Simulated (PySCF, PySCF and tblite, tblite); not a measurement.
# C₉H₁₀OS: a path driven as rotation about a bond, and NMR exchange

How fast is rotation about a bond in C₉H₁₀OS (`O=c1ccsc(C2CCC2)c1`), and when do the exchanging lines merge?

Programs: PySCF 2.14.0 with density-fitted response routines of our own, and tblite 0.8.0. All values are computed, except where a source is named. Atoms count from 0 throughout.

### 1 The molecule as given

21 atoms, charge 0, multiplicity 1; geometry from: force field or distance geometry start.

Bonds of the start (Å): C10–H20 1.08, C1–C10 1.47, C1–C2 1.48, C2–C3 1.33, C2–H11 1.07, C3–H12 1.09, C3–S4 1.72, C5–C10 1.34, C5–C6 1.50, C6–C7 1.55, C6–C9 1.56, C6–H13 1.10, C7–C8 1.55, C7–H14 1.10, C7–H15 1.09, C8–C9 1.54, C8–H16 1.09, C8–H17 1.09, C9–H18 1.09, C9–H19 1.10, O0–C1 1.23, S4–C5 1.75.

### 2 GFN2-xTB relaxation, start minimum

Job settings and geometry (Å):

```
{"job": {"xc": "GFN2-xTB", "basis": "xTB", "kind": "relax"}, "charge": 0, "multiplicity": 1}
O      3.385200    -0.531300    -2.314900
C      2.696700    -0.091200    -1.396000
C      3.317400     0.749000    -0.349800
C      2.627100     1.260500     0.670200
S      0.956000     1.018600     1.015000
C      0.446900     0.008700    -0.314800
C     -0.981400    -0.431500    -0.402300
C     -2.080900     0.655300    -0.288000
C     -2.936200    -0.404900     0.449600
C     -1.622900    -1.087200     0.863100
C      1.265500    -0.418600    -1.289200
H      4.362100     0.951600    -0.476900
H      3.161600     1.872500     1.402300
H     -1.154500    -1.069200    -1.285700
H     -1.858400     1.534200     0.326600
H     -2.501800     0.998400    -1.232200
H     -3.564400    -1.007000    -0.212500
H     -3.557000    -0.029100     1.269100
H     -1.642800    -2.176500     0.866900
H     -1.237600    -0.743300     1.835500
H      0.910500    -1.041900    -2.091800
```

The run is started by

```sh
$ OMP_NUM_THREADS=1 python ens_run.py task.json out
```

The driver reads the study from task.json and runs its stages one after another.

The program printed:

```text
step      E/eV     max force
  0    -860.56982    1.458
  1    -860.67174    0.771
  2    -860.71415    0.566
  3    -860.74081    0.609
  4    -860.74838    0.237
  5    -860.75189    0.185
  6    -860.75462    0.139
  7    -860.75651    0.127
  8    -860.75813    0.110
  9    -860.75936    0.119
 10    -860.76057    0.132
 11    -860.76173    0.093
 12    -860.76295    0.119
 13    -860.76455    0.127
 14    -860.76707    0.220
 15    -860.77102    0.297
 16    -860.77605    0.281
 17    -860.78103    0.159
 18    -860.78501    0.130
 19    -860.78732    0.116
 20    -860.78897    0.097
 21    -860.79041    0.087
 22    -860.79155    0.083
 23    -860.79264    0.089
 24    -860.79367    0.091
 25    -860.79449    0.065
 26    -860.79521    0.073
 27    -860.79611    0.079
 28    -860.79741    0.112
 29    -860.79906    0.103
 30    -860.80065    0.092
 31    -860.80178    0.083
 32    -860.80264    0.081
 33    -860.80364    0.102
 34    -860.80477    0.084
 35    -860.80591    0.093
 36    -860.80697    0.103
 37    -860.80798    0.059
 38    -860.80880    0.087
 39    -860.80962    0.061
 40    -860.81020    0.050
 41    -860.81057    0.040
 42    -860.81074    0.030
 43    -860.81084    0.021
 44    -860.81089    0.018
 45    -860.81094    0.016
 46    -860.81098    0.014
 47    -860.81100    0.011
 48    -860.81101    0.007
 49    -860.81101    0.006
 50    -860.81102    0.006
 51    -860.81102    0.004
 52    -860.81103    0.003
 53    -860.81103    0.003
 54    -860.81103    0.003
 55    -860.81103    0.003
```

Relaxing gained 0.241 eV and moved the atoms by 0.25 Å on average (rms).

### 3 Relaxed scan, rotation

Job settings and geometry (Å):

```
{"job": {"xc": "GFN2-xTB", "basis": "xTB", "coordinate": [["t", [4, 5, 6, 7], 0.16666666666666666], ["t", [4, 5, 6, 9], 0.16666666666666666], ["t", [4, 5, 6, 13], 0.16666666666666666], ["t", [10, 5, 6, 7], 0.16666666666666666], ["t", [10, 5, 6, 9], 0.16666666666666666], ["t", [10, 5, 6, 13], 0.16666666666666666]], "kind": "drive"}, "charge": 0, "multiplicity": 1}
O      3.484341    -0.461821    -2.262275
C      2.745672    -0.070605    -1.368617
C      3.234599     0.777755    -0.285533
C      2.489006     1.244063     0.721635
S      0.807418     0.941864     0.950338
C      0.417698    -0.070618    -0.418937
C     -1.008867    -0.500171    -0.486113
C     -2.091323     0.598337    -0.389918
C     -2.844793    -0.245385     0.647272
C     -1.617765    -1.158677     0.772226
C      1.333320    -0.429697    -1.334993
H      4.284801     1.030435    -0.330878
H      2.895783     1.870413     1.501463
H     -1.147155    -1.122974    -1.371218
H     -1.703873     1.527078     0.023998
H     -2.618834     0.814247    -1.315937
H     -3.710083    -0.754765     0.229596
H     -3.143565     0.274039     1.554314
H     -1.799028    -2.228156     0.696442
H     -1.033880    -0.959191     1.668463
H      1.017609    -1.059231    -2.157256
```

The program printed:

```text
point  coordinate     E/eV
  0     44.900     -860.80391
  1     59.800     -860.78625
  2     74.800     -860.76986
  3     90.000     -860.76566
  4    105.100     -860.77435
  5    120.000     -860.78171
  6    134.900     -860.77821
  7    149.800     -860.76602
  8    165.000     -860.75930
  9    180.100     -860.76923
 10    195.200     -860.79224
 11    210.000     -860.80611
```

The highest point is number 8, 1.0 kcal/mol above the first.

### 4 Nudged elastic band, leg 1

The job, as its differences from that of step 3:

```diff
@@ -1,2 +1,2 @@
-{"job": {"xc": "GFN2-xTB", "basis": "xTB", "coordinate": [["t", [4, 5, 6, 7], 0.16666666666666666], ["t", [4, 5, 6, 9], 0.16666666666666666], ["t", [4, 5, 6, 13], 0.16666666666666666], ["t", [10, 5, 6, 7], 0.16666666666666666], ["t", [10, 5, 6, 9], 0.16666666666666666], ["t", [10, 5, 6, 13], 0.16666666666666666]], "kind": "drive"}, "charge": 0, "multiplicity": 1}
+{"job": {"xc": "GFN2-xTB", "basis": "xTB", "kind": "neb"}, "charge": 0, "multiplicity": 1}
 O      3.484341    -0.461821    -2.262275
```

The program printed:

```text
image   E - E0 / eV
  0       0.0000
  1       0.0090
  2       0.0307
  3       0.0465
  4       0.0464
  5       0.0362
  6       0.0258
```

The highest point is number 3, 1.1 kcal/mol above the first.

### 5 Saddle search, leg 1

Job settings and geometry (Å):

```
{"job": {"xc": "GFN2-xTB", "basis": "xTB", "kind": "saddle"}, "charge": 0, "multiplicity": 1}
O      3.113728     0.384815    -2.470025
C      2.554909     0.356891    -1.382030
C      3.214006     0.832290    -0.168500
C      2.686954     0.783819     1.058850
S      1.134781     0.149468     1.464348
C      0.490708    -0.285625    -0.095392
C     -0.927828    -0.761906    -0.118891
C     -1.954914     0.309087    -0.560071
C     -2.866080    -0.107160     0.601883
C     -1.716284    -0.938171     1.191422
C      1.193435    -0.138708    -1.233695
H      4.199703     1.254016    -0.307563
H      3.209925     1.148740     1.929896
H     -0.987977    -1.653897    -0.746093
H     -1.561555     1.317479    -0.448285
H     -2.357882     0.193896    -1.562784
H     -3.709760    -0.715734     0.284496
H     -3.231282     0.705393     1.225179
H     -1.953803    -1.965450     1.457217
H     -1.246432    -0.456744     2.045994
H      0.715647    -0.412500    -2.165956
```

The program printed:

```text
step      E/eV     max force
  0    -860.76450   0.0393
  1    -860.76877   0.0934
  2    -860.76770   0.0241
  3    -860.76926   0.0342
  4    -860.76895   0.0483
  5    -860.76820   0.1032
  6    -860.76887   0.0046
  7    -860.76853   0.0057
  8    -860.76827   0.0073
  9    -860.76807   0.0064
 10    -860.76792   0.0117
 11    -860.76791   0.0022
lowest wavenumbers (cm-1): -33.7 71.9 91.8 120.1 164.3 259.7
```

Point group C1; 1 imaginary mode, 34i cm⁻¹, carried by C7, C9, S4. Steps downhill from it reached both ends.

### 6 Nudged elastic band, leg 2

Job settings and geometry (Å):

```
{"job": {"xc": "GFN2-xTB", "basis": "xTB", "kind": "neb"}, "charge": 0, "multiplicity": 1}
O      2.786962     1.234659    -2.519167
C      2.399126     0.781820    -1.450539
C      3.268179     0.733360    -0.277451
C      2.920386     0.250491     0.919974
S      1.377479    -0.405631     1.328954
C      0.503060    -0.256981    -0.175091
C     -0.894122    -0.787023    -0.120995
C     -1.978398    -0.052752    -0.933632
C     -2.913303    -0.138265     0.281686
C     -1.717204    -0.538443     1.157628
C      1.047538     0.262578    -1.287374
H      4.265979     1.123597    -0.422703
H      3.601741     0.234651     1.757473
H     -0.867916    -1.852805    -0.366856
H     -1.693187     0.970532    -1.168112
H     -2.315274    -0.547043    -1.841605
H     -3.649128    -0.933800     0.188975
H     -3.420371     0.782481     0.558899
H     -1.856779    -1.394818     1.812945
H     -1.329918     0.294161     1.741692
H      0.439350     0.308719    -2.181428
```

The program printed:

```text
image   E - E0 / eV
  0       0.0000
  1       0.0071
  2       0.0227
  3       0.0300
  4       0.0145
  5      -0.0079
  6      -0.0251
```

The highest point is number 3, 0.7 kcal/mol above the first.

### 7 Saddle search, leg 2

Job settings and geometry (Å):

```
{"job": {"xc": "GFN2-xTB", "basis": "xTB", "kind": "saddle"}, "charge": 0, "multiplicity": 1}
O      2.558254     1.933997    -1.941689
C      2.283053     1.129834    -1.061338
C      3.276414     0.692655    -0.084030
C      3.076656    -0.243758     0.849469
S      1.610693    -1.122169     1.078080
C      0.523786    -0.350636    -0.055512
C     -0.875801    -0.838414     0.131223
C     -1.980134    -0.504212    -0.885074
C     -2.912846    -0.135228     0.277971
C     -1.700478    -0.105876     1.218537
C      0.933440     0.592137    -0.918098
H      4.237756     1.183479    -0.145977
H      3.839514    -0.538030     1.554252
H     -0.846028    -1.909992     0.343518
H     -1.738037     0.355072    -1.503039
H     -2.296431    -1.323368    -1.525864
H     -3.611921    -0.930115     0.527426
H     -3.460598     0.797332     0.169970
H     -1.800184    -0.624856     2.168699
H     -1.335387     0.903634     1.396759
H      0.218280     1.038514    -1.595284
```

The program printed:

```text
step      E/eV     max force
  0    -860.75525   0.0479
  1    -860.76018   0.0639
  2    -860.76122   0.0879
  3    -860.76151   0.0199
  4    -860.76155   0.0041
  5    -860.76155   0.0081
  6    -860.76156   0.0000
lowest wavenumbers (cm-1): -41.0 70.7 91.3 121.8 165.3 252.3
```

Point group C1; 1 imaginary mode, 41i cm⁻¹, carried by C9, C7, S4. Steps downhill from it reached both ends.

### 8 Shieldings, start: revPBE/pcSseg-1

Job settings and geometry (Å):

```
{"job": {"kind": "nmr", "xc": "revPBE", "basis": "pcSseg-1", "pop": false}, "charge": 0, "multiplicity": 1}
O      3.484341    -0.461821    -2.262275
C      2.745672    -0.070605    -1.368617
C      3.234599     0.777755    -0.285533
C      2.489006     1.244063     0.721635
S      0.807418     0.941864     0.950338
C      0.417698    -0.070618    -0.418937
C     -1.008867    -0.500171    -0.486113
C     -2.091323     0.598337    -0.389918
C     -2.844793    -0.245385     0.647272
C     -1.617765    -1.158677     0.772226
C      1.333320    -0.429697    -1.334993
H      4.284801     1.030435    -0.330878
H      2.895783     1.870413     1.501463
H     -1.147155    -1.122974    -1.371218
H     -1.703873     1.527078     0.023998
H     -2.618834     0.814247    -1.315937
H     -3.710083    -0.754765     0.229596
H     -3.143565     0.274039     1.554314
H     -1.799028    -2.228156     0.696442
H     -1.033880    -0.959191     1.668463
H      1.017609    -1.059231    -2.157256
```

The program printed:

```text
coarse grid: 18688 points
cycle   1  E = -821.7586905592  dE =  1.655e+00  |g| = 1.010e+00  |ddm| = 4.693e+00
cycle   2  E = -817.0453572657  dE =  4.713e+00  |g| = 3.409e+00  |ddm| = 1.008e+01
cycle   3  E = -821.7048649856  dE = -4.660e+00  |g| = 9.528e-01  |ddm| = 1.004e+01
cycle   4  E = -821.9816928265  dE = -2.768e-01  |g| = 2.326e-01  |ddm| = 1.259e+00
cycle   5  E = -821.9725506652  dE =  9.142e-03  |g| = 3.050e-01  |ddm| = 5.103e-01
cycle   6  E = -821.9937152516  dE = -2.116e-02  |g| = 6.857e-02  |ddm| = 3.239e-01
cycle   7  E = -821.9948762906  dE = -1.161e-03  |g| = 1.684e-02  |ddm| = 1.104e-01
cycle   8  E = -821.9949413130  dE = -6.502e-05  |g| = 5.084e-03  |ddm| = 2.653e-02
cycle   9  E = -821.9949461903  dE = -4.877e-06  |g| = 2.354e-03  |ddm| = 7.365e-03
final grid: 177552 points
cycle  10  E = -822.0935104356  dE = -9.500e-06  |g| = 2.469e-02  |ddm| = 8.562e-02
cycle  11  E = -822.0927452204  dE =  7.652e-04  |g| = 6.419e-02  |ddm| = 9.620e-02
cycle  12  E = -822.0936125583  dE = -8.673e-04  |g| = 1.252e-02  |ddm| = 8.090e-02
cycle  13  E = -822.0936501069  dE = -3.755e-05  |g| = 2.376e-03  |ddm| = 1.686e-02
cycle  14  E = -822.0936516286  dE = -1.522e-06  |g| = 9.489e-04  |ddm| = 3.582e-03
cycle  15  E = -822.0936518839  dE = -2.554e-07  |g| = 2.173e-04  |ddm| = 1.322e-03
cycle  16  E = -822.0936518937  dE = -9.778e-09  |g| = 9.340e-05  |ddm| = 2.858e-04
cycle  17  E = -822.0936518955  dE = -1.834e-09  |g| = 3.437e-05  |ddm| = 1.142e-04
cycle  18  E = -822.0936518958  dE = -2.849e-10  |g| = 1.121e-05  |ddm| = 4.615e-05
converged SCF energy = -822.0936518958

GIAO shielding tensors (ppm)
atom      isotropic    diamagn.    paramagn.     s11        s22        s33       span
  0 O     -253.798     399.259    -653.056   -785.468   -298.323    322.397   1107.865
  1 C        9.203     245.815    -236.611    -74.355     -5.533    107.498    181.853
  2 C       49.178     253.671    -204.494    -40.568     40.973    147.128    187.696
  3 C       47.697     264.676    -216.979    -59.563     55.617    147.036    206.598
  4 S      370.572    1059.561    -688.989    156.143    375.320    580.254    424.111
  5 C       21.141     263.863    -242.722    -64.043      8.377    119.087    183.130
  6 C      136.080     245.007    -108.927    120.387    133.329    154.524     34.137
  7 C      150.447     249.144     -98.696    137.551    140.532    173.259     35.708
  8 C      164.852     253.835     -88.983    155.012    163.986    175.556     20.544
  9 C      150.461     248.691     -98.230    137.592    140.523    173.269     35.677
 10 C       51.016     251.271    -200.255    -28.751     58.659    123.140    151.891
 11 H       24.927      27.983      -3.056     23.390     23.443     27.948      4.557
 12 H       24.388      29.904      -5.517     21.014     23.421     28.728      7.714
 13 H       28.411      34.181      -5.771     24.634     28.713     31.885      7.251
 14 H       29.292      31.515      -2.223     25.952     30.390     31.535      5.583
 15 H       29.272      30.468      -1.195     26.249     26.735     34.833      8.585
 16 H       29.683      29.548       0.135     26.668     27.145     35.237      8.569
 17 H       29.828      29.461       0.367     25.817     27.638     36.030     10.212
 18 H       29.272      30.586      -1.314     26.247     26.734     34.835      8.588
 19 H       29.294      31.528      -2.234     25.958     30.381     31.543      5.586
 20 H       25.057      33.751      -8.693     22.592     22.838     29.742      7.149
```

Run time: 2 min. Hardware: 1 thread of Arm Neoverse N1, shared host; peak memory 0.93 GiB.

This run: HOMO -5.24 eV, LUMO -2.22 eV; dipole 4.40 D.

### 9 Shieldings, saddle of leg 2: revPBE/pcSseg-1

Job settings and geometry (Å):

```
{"job": {"kind": "nmr", "xc": "revPBE", "basis": "pcSseg-1", "pop": false}, "charge": 0, "multiplicity": 1}
O      2.551018     1.940582    -1.939952
C      2.285924     1.129140    -1.063172
C      3.294666     0.672700    -0.111447
C      3.083707    -0.214954     0.865991
S      1.582959    -0.998552     1.196759
C      0.520393    -0.317186    -0.016237
C     -0.877159    -0.823992     0.134262
C     -1.972290    -0.468383    -0.886625
C     -2.922999    -0.147530     0.276173
C     -1.723595    -0.137148     1.232776
C      0.942508     0.579352    -0.920382
H      4.278224     1.104303    -0.234641
H      3.863217    -0.524118     1.546111
H     -0.840352    -1.902654     0.306085
H     -1.740274     0.412151    -1.478258
H     -2.270576    -1.273900    -1.553349
H     -3.616979    -0.958168     0.486502
H     -3.478489     0.783522     0.196453
H     -1.831009    -0.684703     2.165975
H     -1.369581     0.869519     1.446441
H      0.240687     0.960019    -1.649465
```

The program printed:

```text
coarse grid: 18688 points
cycle   1  E = -821.7595624813  dE =  1.651e+00  |g| = 1.013e+00  |ddm| = 4.718e+00
cycle   2  E = -817.0128569560  dE =  4.747e+00  |g| = 3.430e+00  |ddm| = 1.010e+01
cycle   3  E = -821.7136950055  dE = -4.701e+00  |g| = 9.358e-01  |ddm| = 1.005e+01
cycle   4  E = -821.9839522639  dE = -2.703e-01  |g| = 2.272e-01  |ddm| = 1.248e+00
cycle   5  E = -821.9775677615  dE =  6.385e-03  |g| = 2.824e-01  |ddm| = 4.860e-01
cycle   6  E = -821.9952159718  dE = -1.765e-02  |g| = 7.565e-02  |ddm| = 2.997e-01
cycle   7  E = -821.9965662568  dE = -1.350e-03  |g| = 1.781e-02  |ddm| = 1.180e-01
cycle   8  E = -821.9966395958  dE = -7.334e-05  |g| = 5.109e-03  |ddm| = 2.665e-02
cycle   9  E = -821.9966448157  dE = -5.220e-06  |g| = 2.184e-03  |ddm| = 7.687e-03
final grid: 177552 points
cycle  10  E = -822.0946328280  dE =  2.175e-06  |g| = 2.526e-02  |ddm| = 7.496e-02
cycle  11  E = -822.0938206145  dE =  8.122e-04  |g| = 6.618e-02  |ddm| = 9.741e-02
cycle  12  E = -822.0947411340  dE = -9.205e-04  |g| = 1.239e-02  |ddm| = 8.172e-02
cycle  13  E = -822.0947777298  dE = -3.660e-05  |g| = 2.260e-03  |ddm| = 1.644e-02
cycle  14  E = -822.0947790576  dE = -1.328e-06  |g| = 1.016e-03  |ddm| = 3.566e-03
cycle  15  E = -822.0947793574  dE = -2.997e-07  |g| = 1.929e-04  |ddm| = 1.332e-03
cycle  16  E = -822.0947793647  dE = -7.366e-09  |g| = 8.790e-05  |ddm| = 2.629e-04
cycle  17  E = -822.0947793663  dE = -1.608e-09  |g| = 3.291e-05  |ddm| = 1.117e-04
cycle  18  E = -822.0947793666  dE = -2.763e-10  |g| = 1.076e-05  |ddm| = 4.300e-05
converged SCF energy = -822.0947793666

GIAO shielding tensors (ppm)
atom      isotropic    diamagn.    paramagn.     s11        s22        s33       span
  0 O     -254.989     400.090    -655.078   -790.868   -297.110    323.012   1113.880
  1 C        8.853     244.542    -235.688    -74.840     -7.005    108.405    183.245
  2 C       49.292     253.679    -204.387    -40.708     41.724    146.860    187.568
  3 C       46.209     264.863    -218.655    -60.603     55.040    144.188    204.790
  4 S      355.544    1059.235    -703.691    130.071    385.038    551.523    421.453
  5 C       23.325     263.950    -240.625    -65.919      9.002    126.892    192.811
  6 C      139.741     246.956    -107.215    123.566    139.312    156.344     32.778
  7 C      159.430     247.858     -88.428    140.231    163.616    174.444     34.214
  8 C      164.466     253.754     -89.288    153.649    164.366    175.383     21.733
  9 C      146.592     248.533    -101.941    130.148    135.586    174.043     43.895
 10 C       55.091     253.295    -198.204    -25.656     46.879    144.050    169.706
 11 H       24.943      27.943      -3.000     23.369     23.590     27.871      4.502
 12 H       24.481      29.070      -4.589     21.261     23.570     28.613      7.352
 13 H       28.409      32.498      -4.089     24.113     30.192     30.921      6.808
 14 H       29.065      32.322      -3.257     24.992     29.145     33.058      8.066
 15 H       29.666      30.144      -0.478     26.149     26.609     36.242     10.092
 16 H       29.688      29.776      -0.087     26.651     27.368     35.045      8.393
 17 H       29.916      29.561       0.355     26.019     27.055     36.675     10.656
 18 H       29.231      30.671      -1.440     25.338     27.995     34.359      9.021
 19 H       29.803      31.884      -2.081     26.906     29.923     32.581      5.674
 20 H       24.975      34.901      -9.926     22.259     22.317     30.350      8.091
```

It took 2 min on 1 thread of Arm Neoverse N1, shared host; peak memory 0.94 GiB.

In short: HOMO -5.24 eV, LUMO -2.19 eV; dipole 4.30 D.

[end of part 1 of 2]
